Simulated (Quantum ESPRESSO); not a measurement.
# Mo (Im-3m) in Quantum ESPRESSO: further runs

One crystal, Mo, is run at these levels: PBEsol, LDA, PBE; tasks: single point.

Program: Quantum ESPRESSO 7.5. These are calculated values, not measurements. Logs are shortened: lines on timing, memory, paths and dates and some standing lists are left out, and cuts for length are marked.

## Step 1: Starting point

Symmetry: Im-3m, No. 229, cubic system. Conventional cell: a = 3.060 Å, b = 3.060 Å, c = 3.060 Å, α = 90.00°, β = 90.00°, γ = 90.00°. Mo (site symmetry m-3m) has 8 Mo at 2.65 Å as nearest neighbours.

The cell was built by a generator and needn't be a form met in nature.

## Step 2: Single point, PBEsol

Input file pw.in:

```
&CONTROL
  calculation = 'scf'
  prefix = 'pwscf'
  outdir = './tmp'
  pseudo_dir = './pseudo'
  tprnfor = .true.
  tstress = .true.
  disk_io = 'nowf'
/
&SYSTEM
  ibrav = 0
  nat = 1
  ntyp = 1
  ecutwfc = 45
  ecutrho = 360
  nbnd = 13
  occupations = 'smearing'
  smearing = 'mp'
  degauss = 0.00734986
/
&ELECTRONS
  conv_thr = 2d-10
  electron_maxstep = 120
  mixing_beta = 0.5
/
ATOMIC_SPECIES
Mo    95.9500 mo_pbesol_v1.uspp.F.UPF
CELL_PARAMETERS angstrom
  -1.5300000000    1.5300000000    1.5300000000
   1.5300000000   -1.5300000000    1.5300000000
   1.5300000000    1.5300000000   -1.5300000000
ATOMIC_POSITIONS crystal
Mo     0.0000000000    0.0000000000    0.0000000000
K_POINTS automatic
18 18 18 0 0 0
```

Potentials or basis: GBRV 1.5 PBEsol.

Started as:

```console
> OMP_NUM_THREADS=1 pw.x -in pw.in > pw.out
```

pw.out:

```text
This program is part of the open-source Quantum ESPRESSO suite
     for quantum simulation of materials; please cite
[... 9 lines left out ...]
     --------------------
     sticks:   dense  smooth     PW     G-vecs:    dense   smooth      PW
     Sum         677     341    137                11057     3997    1055

     Using Slab Decomposition

     bravais-lattice index     =            0
     lattice parameter (alat)  =       5.0078  a.u.
     unit-cell volume          =      96.6787 (a.u.)^3
     number of atoms/cell      =            1
     number of atomic types    =            1
     number of electrons       =        14.00
     number of Kohn-Sham states=           13
     kinetic-energy cutoff     =      45.0000  Ry
     charge density cutoff     =     360.0000  Ry
     scf convergence threshold =      2.0E-10
     mixing beta               =       0.5000
     number of iterations used =            8  plain     mixing
     Exchange-correlation= SLA  PW   PSX  PSC
                           (   1   4  10   8   0   0   0)

     celldm(1)=   5.007846  celldm(2)=   0.000000  celldm(3)=   0.000000
     celldm(4)=   0.000000  celldm(5)=   0.000000  celldm(6)=   0.000000

     crystal axes: (cart. coord. in units of alat)
               a(1) = (  -0.577350   0.577350   0.577350 )
               a(2) = (   0.577350  -0.577350   0.577350 )
               a(3) = (   0.577350   0.577350  -0.577350 )

     reciprocal axes: (cart. coord. in units 2 pi/alat)
               b(1) = ( -0.000000  0.866025  0.866025 )
               b(2) = (  0.866025 -0.000000  0.866025 )
               b(3) = (  0.866025  0.866025  0.000000 )

     PseudoPot. # 1 for Mo read from file:
     mo_pbesol_v1.uspp.F.UPF
     Pseudo is Ultrasoft + core correction, Zval = 14.0
     Generated by new atomic code, or converted to UPF format
     Using radial grid of  889 points,  6 beta functions with:
                l(1) =   0
                l(2) =   0
                l(3) =   1
                l(4) =   1
                l(5) =   2
                l(6) =   2
     Q(r) pseudized with  6 coefficients,  rinner =    1.000   1.000   1.000
                                                       1.000   1.000

     atomic species   valence    mass     pseudopotential
     Mo               14.00    95.95000     Mo( 1.00)

     48 Sym. Ops., with inversion, found

   Cartesian axes

     site n.     atom                  positions (alat units)
         1        Mo     tau(   1) = (   0.0000000   0.0000000   0.0000000  )

     number of k points=   195  Methfessel-Paxton smearing, width (Ry)=  0.0073

     Number of k-points >= 100: set verbosity='high' to print them.

     Dense  grid:    11057 G-vectors     FFT dimensions: (  32,  32,  32)

     Smooth grid:     3997 G-vectors     FFT dimensions: (  24,  24,  24)

     Initial potential from superposition of free atoms

     starting charge      13.9990, renormalised to      14.0000
     Starting wfcs are   13 randomized atomic wfcs

     Self-consistent Calculation

     iteration #  1     ecut=    45.00 Ry     beta= 0.50
     Davidson diagonalization with overlap
     ethr =  1.00E-02,  avg # of iterations =  4.0

     Threshold (ethr) on eigenvalues was too large:
     Diagonalizing with lowered threshold

     Davidson diagonalization with overlap
     ethr =  2.56E-04,  avg # of iterations =  1.8

     total energy              =    -139.32980513 Ry
     estimated scf accuracy    <       0.03706129 Ry

     iteration #  2     ecut=    45.00 Ry     beta= 0.50
     Davidson diagonalization with overlap
     ethr =  2.65E-04,  avg # of iterations =  2.0

     negative rho (up, down):  1.169E-06 0.000E+00

     total energy              =    -139.33549068 Ry
     estimated scf accuracy    <       0.00134540 Ry

     iteration #  3     ecut=    45.00 Ry     beta= 0.50
     Davidson diagonalization with overlap
     ethr =  9.61E-06,  avg # of iterations =  2.6

     negative rho (up, down):  5.959E-06 0.000E+00

     total energy              =    -139.33556513 Ry
     estimated scf accuracy    <       0.00020753 Ry

     iteration #  4     ecut=    45.00 Ry     beta= 0.50
     Davidson diagonalization with overlap
     ethr =  1.48E-06,  avg # of iterations =  1.6

     negative rho (up, down):  5.703E-06 0.000E+00

     total energy              =    -139.33557138 Ry
     estimated scf accuracy    <       0.00000198 Ry

     iteration #  5     ecut=    45.00 Ry     beta= 0.50
     Davidson diagonalization with overlap
     ethr =  1.41E-08,  avg # of iterations =  3.0

     negative rho (up, down):  5.244E-06 0.000E+00

     total energy              =    -139.33557296 Ry
     estimated scf accuracy    <       0.00000020 Ry

     iteration #  6     ecut=    45.00 Ry     beta= 0.50
     Davidson diagonalization with overlap
     ethr =  1.44E-09,  avg # of iterations =  1.9

     negative rho (up, down):  5.168E-06 0.000E+00

     total energy              =    -139.33557299 Ry
     estimated scf accuracy    <          9.1E-09 Ry

     iteration #  7     ecut=    45.00 Ry     beta= 0.50
     Davidson diagonalization with overlap
     ethr =  6.47E-11,  avg # of iterations =  2.0

     negative rho (up, down):  5.122E-06 0.000E+00

     total energy              =    -139.33557299 Ry
     estimated scf accuracy    <          1.3E-09 Ry

     iteration #  8     ecut=    45.00 Ry     beta= 0.50
     Davidson diagonalization with overlap
     ethr =  9.58E-12,  avg # of iterations =  2.0

     negative rho (up, down):  5.118E-06 0.000E+00

     End of self-consistent calculation

     Number of k-points >= 100: set verbosity='high' to print the bands.

     the Fermi energy is    23.5306 ev

!    total energy              =    -139.33557299 Ry
     estimated scf accuracy    <          2.7E-11 Ry
     smearing contrib. (-TS)   =       0.00006375 Ry
     internal energy E=F+TS    =    -139.33563674 Ry

     The total energy is F=E-TS. E is the sum of the following terms:
     one-electron contribution =     -12.98797688 Ry
     hartree contribution      =      16.34340427 Ry
     xc contribution           =     -19.33920671 Ry
     ewald contribution        =    -123.35185742 Ry

     convergence has been achieved in   8 iterations

     negative rho (up, down):  5.118E-06 0.000E+00

     Forces acting on atoms (cartesian axes, Ry/au):

     atom    1 type  1   force =     0.00000000    0.00000000    0.00000000

     Total force =     0.000000     Total SCF correction =     0.000000

     Computing stress (Cartesian axis) and pressure

     negative rho (up, down):  5.118E-06 0.000E+00
          total   stress  (Ry/bohr**3)                   (kbar)     P=      208.05
   0.00141431  -0.00000000  -0.00000000          208.05       -0.00       -0.00
  -0.00000000   0.00141431  -0.00000000           -0.00      208.05       -0.00
  -0.00000000  -0.00000000   0.00141431           -0.00       -0.00      208.05

=------------------------------------------------------------------------------=
   JOB DONE.
=------------------------------------------------------------------------------=
```

It took 15 s on 1 thread of Intel Xeon Platinum 8375C at 2.90GHz (Ice Lake), shared host; peak memory 0.08 GiB.

Results:

```yaml
Free_energy: -1895.7570 eV
Pressure: 20.8 GPa
Band_gap_on_the_k_mesh: none (metal or under the smearing width)
```

Caveat: so large a pressure means that the cell lies far from this level's equilibrium, or that cutoff or potentials fall short.

## Step 3: Single point, LDA

pw.in, as its differences from that of step 2:

```diff
@@ -26,3 +26,3 @@
 ATOMIC_SPECIES
-Mo    95.9500 mo_pbesol_v1.uspp.F.UPF
+Mo    95.9500 mo_lda_v1.uspp.F.UPF
 CELL_PARAMETERS angstrom
```

Potentials or basis: GBRV 1.5 LDA.

Started as:

```console
> OMP_NUM_THREADS=1 pw.x -in pw.in > pw.out
```

pw.out:

```text
This program is part of the open-source Quantum ESPRESSO suite
     for quantum simulation of materials; please cite
[... 9 lines left out ...]
     --------------------
     sticks:   dense  smooth     PW     G-vecs:    dense   smooth      PW
     Sum         677     341    137                11057     3997    1055

     Using Slab Decomposition

     bravais-lattice index     =            0
     lattice parameter (alat)  =       5.0078  a.u.
     unit-cell volume          =      96.6787 (a.u.)^3
     number of atoms/cell      =            1
     number of atomic types    =            1
     number of electrons       =        14.00
     number of Kohn-Sham states=           13
     kinetic-energy cutoff     =      45.0000  Ry
     charge density cutoff     =     360.0000  Ry
     scf convergence threshold =      2.0E-10
     mixing beta               =       0.5000
     number of iterations used =            8  plain     mixing
     Exchange-correlation= SLA  PZ   NOGX NOGC
                           (   1   1   0   0   0   0   0)

     celldm(1)=   5.007846  celldm(2)=   0.000000  celldm(3)=   0.000000
     celldm(4)=   0.000000  celldm(5)=   0.000000  celldm(6)=   0.000000

     crystal axes: (cart. coord. in units of alat)
               a(1) = (  -0.577350   0.577350   0.577350 )
               a(2) = (   0.577350  -0.577350   0.577350 )
               a(3) = (   0.577350   0.577350  -0.577350 )

     reciprocal axes: (cart. coord. in units 2 pi/alat)
               b(1) = ( -0.000000  0.866025  0.866025 )
               b(2) = (  0.866025 -0.000000  0.866025 )
               b(3) = (  0.866025  0.866025  0.000000 )

     PseudoPot. # 1 for Mo read from file:
     mo_lda_v1.uspp.F.UPF
     Pseudo is Ultrasoft + core correction, Zval = 14.0
     Generated by new atomic code, or converted to UPF format
     Using radial grid of  889 points,  6 beta functions with:
                l(1) =   0
                l(2) =   0
                l(3) =   1
                l(4) =   1
                l(5) =   2
                l(6) =   2
     Q(r) pseudized with  6 coefficients,  rinner =    1.000   1.000   1.000
                                                       1.000   1.000

     atomic species   valence    mass     pseudopotential
     Mo               14.00    95.95000     Mo( 1.00)

     48 Sym. Ops., with inversion, found

   Cartesian axes

     site n.     atom                  positions (alat units)
         1        Mo     tau(   1) = (   0.0000000   0.0000000   0.0000000  )

     number of k points=   195  Methfessel-Paxton smearing, width (Ry)=  0.0073

     Number of k-points >= 100: set verbosity='high' to print them.

     Dense  grid:    11057 G-vectors     FFT dimensions: (  32,  32,  32)

     Smooth grid:     3997 G-vectors     FFT dimensions: (  24,  24,  24)

     Initial potential from superposition of free atoms

     starting charge      13.9991, renormalised to      14.0000

     negative rho (up, down):  5.038E-06 0.000E+00
     Starting wfcs are   13 randomized atomic wfcs

     Self-consistent Calculation

     iteration #  1     ecut=    45.00 Ry     beta= 0.50
     Davidson diagonalization with overlap
     ethr =  1.00E-02,  avg # of iterations =  4.0

     Threshold (ethr) on eigenvalues was too large:
     Diagonalizing with lowered threshold

     Davidson diagonalization with overlap
     ethr =  2.37E-04,  avg # of iterations =  2.0

     negative rho (up, down):  3.833E-05 0.000E+00

     total energy              =    -139.49096480 Ry
     estimated scf accuracy    <       0.03414512 Ry

     iteration #  2     ecut=    45.00 Ry     beta= 0.50
     Davidson diagonalization with overlap
     ethr =  2.44E-04,  avg # of iterations =  2.0

     negative rho (up, down):  4.832E-05 0.000E+00

     total energy              =    -139.49619619 Ry
     estimated scf accuracy    <       0.00121797 Ry

     iteration #  3     ecut=    45.00 Ry     beta= 0.50
     Davidson diagonalization with overlap
     ethr =  8.70E-06,  avg # of iterations =  2.7

     negative rho (up, down):  5.177E-05 0.000E+00

     total energy              =    -139.49624733 Ry
     estimated scf accuracy    <       0.00018242 Ry

     iteration #  4     ecut=    45.00 Ry     beta= 0.50
     Davidson diagonalization with overlap
     ethr =  1.30E-06,  avg # of iterations =  1.5

     negative rho (up, down):  5.143E-05 0.000E+00

     total energy              =    -139.49625385 Ry
     estimated scf accuracy    <       0.00000158 Ry

     iteration #  5     ecut=    45.00 Ry     beta= 0.50
     Davidson diagonalization with overlap
     ethr =  1.13E-08,  avg # of iterations =  3.0

     negative rho (up, down):  5.102E-05 0.000E+00

     total energy              =    -139.49625520 Ry
     estimated scf accuracy    <       0.00000020 Ry

     iteration #  6     ecut=    45.00 Ry     beta= 0.50
     Davidson diagonalization with overlap
     ethr =  1.44E-09,  avg # of iterations =  1.8

     negative rho (up, down):  5.087E-05 0.000E+00

     total energy              =    -139.49625521 Ry
     estimated scf accuracy    <       0.00000002 Ry

     iteration #  7     ecut=    45.00 Ry     beta= 0.50
     Davidson diagonalization with overlap
     ethr =  1.37E-10,  avg # of iterations =  2.0

     negative rho (up, down):  5.081E-05 0.000E+00

     total energy              =    -139.49625521 Ry
     estimated scf accuracy    <          8.5E-10 Ry

     iteration #  8     ecut=    45.00 Ry     beta= 0.50
     Davidson diagonalization with overlap
     ethr =  6.09E-12,  avg # of iterations =  2.1

     negative rho (up, down):  5.081E-05 0.000E+00

     End of self-consistent calculation

     Number of k-points >= 100: set verbosity='high' to print the bands.

     the Fermi energy is    23.3870 ev

!    total energy              =    -139.49625521 Ry
     estimated scf accuracy    <          6.0E-11 Ry
     smearing contrib. (-TS)   =       0.00006810 Ry
     internal energy E=F+TS    =    -139.49632332 Ry

     The total energy is F=E-TS. E is the sum of the following terms:
     one-electron contribution =     -13.18841900 Ry
     hartree contribution      =      16.38290728 Ry
     xc contribution           =     -19.33895418 Ry
     ewald contribution        =    -123.35185742 Ry

     convergence has been achieved in   8 iterations

     negative rho (up, down):  5.081E-05 0.000E+00

     Forces acting on atoms (cartesian axes, Ry/au):

     atom    1 type  1   force =     0.00000000    0.00000000    0.00000000

     Total force =     0.000000     Total SCF correction =     0.000000

     Computing stress (Cartesian axis) and pressure

     negative rho (up, down):  5.081E-05 0.000E+00
          total   stress  (Ry/bohr**3)                   (kbar)     P=      157.44
   0.00107027  -0.00000000  -0.00000000          157.44       -0.00       -0.00
  -0.00000000   0.00107027  -0.00000000           -0.00      157.44       -0.00
  -0.00000000  -0.00000000   0.00107027           -0.00       -0.00      157.44

=------------------------------------------------------------------------------=
   JOB DONE.
=------------------------------------------------------------------------------=
```

Run time: 11 s. Hardware: 1 thread of Intel Xeon 6975P-C (Granite Rapids), shared host; peak memory 0.08 GiB.

What came out:

* Free energy: -1897.9432 eV
* Pressure: 15.7 GPa
* Band gap on the k mesh: none (metal or under the smearing width)

Caveat: so large a pressure means that the cell lies far from this level's equilibrium, or that cutoff or potentials fall short.

## Step 4: Single point, PBE

pw.in, as its differences from that of step 3:

```diff
@@ -26,3 +26,3 @@
 ATOMIC_SPECIES
-Mo    95.9500 mo_lda_v1.uspp.F.UPF
+Mo    95.9500 mo_pbe_v1.uspp.F.UPF
 CELL_PARAMETERS angstrom
```

Potentials or basis: GBRV 1.5 PBE.

Started as:

```console
> OMP_NUM_THREADS=1 pw.x -in pw.in > pw.out
```

Run time: 10 s. Hardware: 1 thread of Intel Xeon 6975P-C (Granite Rapids), shared host; peak memory 0.08 GiB.

Results (log left out):

```yaml
Free_energy: -1895.6803 eV
Pressure: 30.0 GPa
Band_gap_on_the_k_mesh: none (metal or under the smearing width)
```

Levels at points of the mesh, in eV from the Fermi level:
| k point | band 5 | band 6 | band 7 | band 8 | band 9 | band 10 |
| --- | --- | --- | --- | --- | --- | --- |
| (0.00, 0.00, 0.00) | -7.53 | -1.58 | -1.58 | -1.58 | 1.77 | 1.77 |
| (0.00, 0.00, -0.50) | -5.90 | -3.88 | 1.86 | 1.95 | 2.56 | 5.34 |
| (-0.50, -0.50, -0.50) | -6.18 | -6.18 | 4.45 | 4.45 | 4.45 | 9.73 |

Caveat: the pressure on the cell as given is tens of GPa.

## Step 5: Overview

```csv
level,potentials or basis,form of the LDA correlation,gap on the mesh (eV),pressure (GPa)
PBEsol,GBRV 1.5 PBEsol,-,none,20.8
LDA,GBRV 1.5 LDA,PZ81,none,15.7
PBE,GBRV 1.5 PBE,-,none,30.0
```

Alike in all rows: task single point; no spin polarisation; cell as given; k mesh 18 × 18 × 18; cutoff (eV) 612; smearing methfessel-paxton 0.1 eV.

Caveats: so large a pressure means that the cell lies far from this level's equilibrium, or that cutoff or potentials fall short (some runs); the pressure on the cell as given is tens of GPa (some runs).

Total energies depend on the potentials used, so only differences within one code and one set of settings carry meaning.
